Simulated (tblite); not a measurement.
**BSi2PH8 (SMILES BP[SiH2][SiH3]): a chain of runs**

Aim: a single-point energy (GFN1-xTB), then a single-point energy (GFN1-xTB), then a single-point energy (GFN1-xTB) of BSi2PH8. The setting varied is the electronic temperature. Input form: a Python script.

Program for the calculation: tblite 0.8.0.

7 further runs of the same task are left out: 7 set aside as unsound or not needed.

## (1) Starting point

BSi2PH8: 12 atoms, total charge 0, spin state singlet. SMILES: `BP[SiH2][SiH3]`. Geometry: relaxed at GFN2-xTB. This is one conformer, not always the lowest.

Bond lengths: B1–P2 1.826 Å, P2–Si3 2.234 Å, Si3–Si4 2.321 Å, B1–H5 1.168 Å, B1–H6 1.171 Å, P2–H7 1.379 Å, Si3–H8 1.469 Å, Si3–H9 1.476 Å, Si4–H10 1.466 Å, Si4–H11 1.464 Å, Si4–H12 1.465 Å. Some angles: B1–P2–Si3 105.9°, P2–Si3–Si4 108.5°, B1–P2–H7 103.4°, Si3–P2–H7 100.3°, P2–B1–H5 121.3°, P2–B1–H6 117.4°, P2–Si3–H8 103.4°, P2–Si3–H9 110.8°, Si4–Si3–H8 115.0°, Si4–Si3–H9 113.6°.

## (2) A single-point energy at GFN1-xTB (ALPB dioxane, electronic temperature 50 K) (run 1)

start.xyz reads:

```xyz
12

B     -0.317360     2.773900     0.389160
P      0.739470     1.284230     0.382700
Si    -0.651340    -0.452700     0.179050
Si     0.600020    -2.343850    -0.316410
H     -0.114540     3.664960    -0.338920
H     -1.134150     2.851500     1.224390
H      1.302770     1.298240    -0.875540
H     -1.343230    -0.488310     1.474190
H     -1.706500    -0.166930    -0.812000
H      1.512020    -2.166760    -1.450030
H      1.409520    -2.806820     0.812100
H     -0.296680    -3.447450    -0.668690
```

calc.py reads:

```python
# GFN1-xTB single point
import json
import numpy as np
from tblite.interface import Calculator
from tblite.interface import symbols_to_numbers

symbols = list(map(str, np.loadtxt("start.xyz", skiprows=2, usecols=0, dtype=str, ndmin=1)))
numbers = np.array(symbols_to_numbers(symbols))
positions = np.loadtxt("start.xyz", skiprows=2, usecols=(1, 2, 3), ndmin=2) / 0.529177210903

tb = Calculator("GFN1-xTB", numbers, positions, charge=0, uhf=0)
tb.set("temperature", 50 * 3.166811563e-6)  # kB T in hartree
tb.add("alpb-solvation", "dioxane")
result = tb.singlepoint()

print(f"Total energy: {result.get('energy'):.8f} Eh")
eps = np.atleast_2d(result.get("orbital-energies")) * 27.211386
occ = np.atleast_2d(result.get("orbital-occupations"))
filled = occ.sum(axis=0) if eps.shape[0] == 1 else occ[0]
homo = np.nonzero(filled > 0.5)[0].max()
print("  MO   occupation   energy/eV")
for i in range(max(0, homo - 4), min(eps.shape[1], homo + 5)):
    print(f"{i + 1:4d} {filled[i]:10.4f} {eps[0, i]:12.4f}")
mu = result.get("dipole") * 2.541746
print(f"Dipole moment: {np.linalg.norm(mu):.4f} D, components " + " ".join(f"{c:.4f}" for c in mu))
q = result.get("charges")
print("Charges:", " ".join(f"{s}{i + 1}={c:+.4f}" for i, (s, c) in enumerate(zip(symbols, q))))
out = {k: np.asarray(result.get(k)).tolist() for k in ("energy", "gradient", "charges", "dipole", "orbital-energies", "orbital-occupations")}
out.update(symbols=symbols, positions=(positions * 0.529177210903).tolist())
json.dump(out, open("results.json", "w"))
```

Run with:

```console
$ python calc.py
```

Log:

```text
------------------------------------------------------------
  cycle        total energy    energy error   density error
------------------------------------------------------------
      1     -11.99697607218  -1.2108004E+01   3.6112498E-01
      2     -12.00804575712  -1.1069685E-02   2.1095140E-01
      3     -12.00504883962   2.9969175E-03   3.3474322E-02
      4     -12.00739596933  -2.3471297E-03   2.3137818E-02
      5     -12.00934473315  -1.9487638E-03   2.5285317E-03
      6     -12.00935627725  -1.1544101E-05   9.7518613E-04
      7     -12.00935825181  -1.9745585E-06   2.3188389E-04
      8     -12.00935831229  -6.0474227E-08   3.7899885E-05
      9     -12.00935831253  -2.4133406E-10   1.6553138E-05
------------------------------------------------------------

 total:                                   0.009 sec
Total energy: -12.00935831 Eh
  MO   occupation   energy/eV
   8     2.0000     -12.9388
   9     2.0000     -12.4602
  10     2.0000     -12.1423
  11     2.0000     -11.2808
  12     2.0000     -11.1434
  13     0.0000      -7.8034
  14     0.0000      -7.0340
  15     0.0000      -6.8571
  16     0.0000      -5.7185
Dipole moment: 0.9158 D, components 0.0825 -0.2660 -0.8725
Charges: B1=+0.1631 P2=-0.0805 Si3=+0.1514 Si4=+0.1738 H5=-0.0734 H6=-0.0772 H7=+0.0599 H8=-0.0610 H9=-0.0636 H10=-0.0635 H11=-0.0630 H12=-0.0661
```

Run time: 0.22 s. Hardware: 1 thread of Intel Xeon at 2.70GHz, shared host.

## (3) A single-point energy at GFN1-xTB (ALPB dioxane) (run 2)

geom.xyz reads:

```xyz
12

B     -0.317360     2.773900     0.389160
P      0.739470     1.284230     0.382700
Si    -0.651340    -0.452700     0.179050
Si     0.600020    -2.343850    -0.316410
H     -0.114540     3.664960    -0.338920
H     -1.134150     2.851500     1.224390
H      1.302770     1.298240    -0.875540
H     -1.343230    -0.488310     1.474190
H     -1.706500    -0.166930    -0.812000
H      1.512020    -2.166760    -1.450030
H      1.409520    -2.806820     0.812100
H     -0.296680    -3.447450    -0.668690
```

script.py reads:

```python
import json
import numpy as np
from tblite.interface import Calculator
from tblite.interface import symbols_to_numbers

symbols = list(map(str, np.loadtxt("geom.xyz", skiprows=2, usecols=0, dtype=str, ndmin=1)))
numbers = np.array(symbols_to_numbers(symbols))
positions = np.loadtxt("geom.xyz", skiprows=2, usecols=(1, 2, 3), ndmin=2) / 0.529177210903

calculator = Calculator("GFN1-xTB", numbers, positions, charge=0, uhf=0)
calculator.set("temperature", 300 * 3.166811563e-6)  # kB T in hartree
calculator.add("alpb-solvation", "dioxane")
sp = calculator.singlepoint()

print(f"E(total): {sp.get('energy') * 627.5095:.8f} kcal/mol")
eps = np.atleast_2d(sp.get("orbital-energies")) * 27.211386
occ = np.atleast_2d(sp.get("orbital-occupations"))
filled = occ.sum(axis=0) if eps.shape[0] == 1 else occ[0]
homo = np.nonzero(filled > 0.5)[0].max()
print(f"HOMO {eps[0, homo]:.4f} eV")
if homo + 1 < eps.shape[1]:
    print(f"LUMO {eps[0, homo + 1]:.4f} eV, gap {eps[0, homo + 1] - eps[0, homo]:.4f} eV")
mu = sp.get("dipole") * 2.541746
print(f"Dipole moment: {np.linalg.norm(mu):.4f} D, components " + " ".join(f"{c:.4f}" for c in mu))
q = sp.get("charges")
print("Charges:", " ".join(f"{s}{i + 1}={c:+.4f}" for i, (s, c) in enumerate(zip(symbols, q))))
out = {k: np.asarray(sp.get(k)).tolist() for k in ("energy", "gradient", "charges", "dipole", "orbital-energies", "orbital-occupations")}
out.update(symbols=symbols, positions=(positions * 0.529177210903).tolist())
json.dump(out, open("results.json", "w"))
```

Run with:

```console
$ python script.py
```

Log:

```text
------------------------------------------------------------
  cycle        total energy    energy error   density error
------------------------------------------------------------
      1     -11.99697607218  -1.2108004E+01   3.6112498E-01
      2     -12.00804575712  -1.1069685E-02   2.1095140E-01
      3     -12.00504883962   2.9969175E-03   3.3474322E-02
      4     -12.00739596933  -2.3471297E-03   2.3137818E-02
      5     -12.00934473315  -1.9487638E-03   2.5285317E-03
      6     -12.00935627725  -1.1544101E-05   9.7518613E-04
      7     -12.00935825181  -1.9745585E-06   2.3188389E-04
      8     -12.00935831229  -6.0474227E-08   3.7899885E-05
      9     -12.00935831253  -2.4133406E-10   1.6553138E-05
------------------------------------------------------------

 total:                                   0.010 sec
E(total): -7535.98643002 kcal/mol
HOMO -11.1434 eV
LUMO -7.8034 eV, gap 3.3399 eV
Dipole moment: 0.9158 D, components 0.0825 -0.2660 -0.8725
Charges: B1=+0.1631 P2=-0.0805 Si3=+0.1514 Si4=+0.1738 H5=-0.0734 H6=-0.0772 H7=+0.0599 H8=-0.0610 H9=-0.0636 H10=-0.0635 H11=-0.0630 H12=-0.0661
```

Wall time 0.23 s (1 thread of Intel Xeon at 2.70GHz, shared host).

## (4) The energy at GFN1-xTB (ALPB dioxane, electronic temperature 1000 K) (run 3)

start.xyz is that of step 2.

run.py reads:

```python
import json
import numpy as np
from tblite.interface import Calculator
from tblite.interface import symbols_to_numbers

symbols = list(map(str, np.loadtxt("start.xyz", skiprows=2, usecols=0, dtype=str, ndmin=1)))
numbers = np.array(symbols_to_numbers(symbols))
positions = np.loadtxt("start.xyz", skiprows=2, usecols=(1, 2, 3), ndmin=2) / 0.52917721

calculator = Calculator("GFN1-xTB", numbers, positions, charge=0, uhf=0)
calculator.set("temperature", 1000 * 3.166811563e-6)
calculator.add("alpb-solvation", "dioxane")
wfn = calculator.singlepoint()

print(f"E(total): {wfn.get('energy'):.8f} Eh")
eps = np.atleast_2d(wfn.get("orbital-energies")) * 27.211386
occ = np.atleast_2d(wfn.get("orbital-occupations"))
filled = occ.sum(axis=0) if eps.shape[0] == 1 else occ[0]
homo = np.nonzero(filled > 0.5)[0].max()
print(f"HOMO {eps[0, homo]:.4f} eV")
if homo + 1 < eps.shape[1]:
    print(f"LUMO {eps[0, homo + 1]:.4f} eV, gap {eps[0, homo + 1] - eps[0, homo]:.4f} eV")
mu = wfn.get("dipole") * 2.541746
print(f"|mu|: {np.linalg.norm(mu):.4f} D, components " + " ".join(f"{c:.4f}" for c in mu))
q = wfn.get("charges")
print("Charges:", " ".join(f"{s}{i + 1}={c:+.4f}" for i, (s, c) in enumerate(zip(symbols, q))))
out = {k: np.asarray(wfn.get(k)).tolist() for k in ("energy", "gradient", "charges", "dipole", "orbital-energies", "orbital-occupations")}
out.update(symbols=symbols, positions=(positions * 0.529177210903).tolist())
json.dump(out, open("results.json", "w"))
```

Run with:

```console
$ python run.py
```

Log:

```text
------------------------------------------------------------
  cycle        total energy    energy error   density error
------------------------------------------------------------
      1     -11.99697607230  -1.2108004E+01   3.6112498E-01
      2     -12.00804575730  -1.1069685E-02   2.1095140E-01
      3     -12.00504883935   2.9969179E-03   3.3474323E-02
      4     -12.00739596934  -2.3471300E-03   2.3137819E-02
      5     -12.00934473335  -1.9487640E-03   2.5285318E-03
      6     -12.00935627746  -1.1544103E-05   9.7518612E-04
      7     -12.00935825202  -1.9745585E-06   2.3188388E-04
      8     -12.00935831249  -6.0474214E-08   3.7899887E-05
      9     -12.00935831273  -2.4133762E-10   1.6553139E-05
------------------------------------------------------------

 total:                                   0.010 sec
E(total): -12.00935831 Eh
HOMO -11.1434 eV
LUMO -7.8034 eV, gap 3.3399 eV
|mu|: 0.9158 D, components 0.0825 -0.2660 -0.8725
Charges: B1=+0.1631 P2=-0.0805 Si3=+0.1514 Si4=+0.1738 H5=-0.0734 H6=-0.0772 H7=+0.0599 H8=-0.0610 H9=-0.0636 H10=-0.0635 H11=-0.0630 H12=-0.0661
```

Run time: 0.19 s. Hardware: 1 thread of Intel Xeon at 2.70GHz, shared host.

## (5) What came out

| quantity | value |
| --- | --- |
| run 1, GFN1-xTB: total energy | -12.00936 Eh |
| run 1, GFN1-xTB: dipole moment | 0.92 D |
| run 1, GFN1-xTB: HOMO energy | -11.14 eV |
| run 1, GFN1-xTB: LUMO energy | -7.80 eV |
| run 1, GFN1-xTB: HOMO–LUMO gap | 3.34 eV |
| run 1, GFN1-xTB: largest force on an atom | 1.113 eV/Å |

What this shows: Mulliken charges (run 1, GFN1-xTB) run from -0.08 on P2 to +0.17 on Si4. The largest force (run 3, GFN1-xTB) is 1.11 eV/Å: the shape isn't a stationary point for this species at this level. The largest force (run 2, GFN1-xTB) is 1.11 eV/Å: the shape isn't a stationary point for this species at this level. The largest force (run 1, GFN1-xTB) is 1.11 eV/Å: the shape isn't a stationary point for this species at this level. Mulliken charges (run 2, GFN1-xTB) run from -0.08 on P2 to +0.17 on Si4.
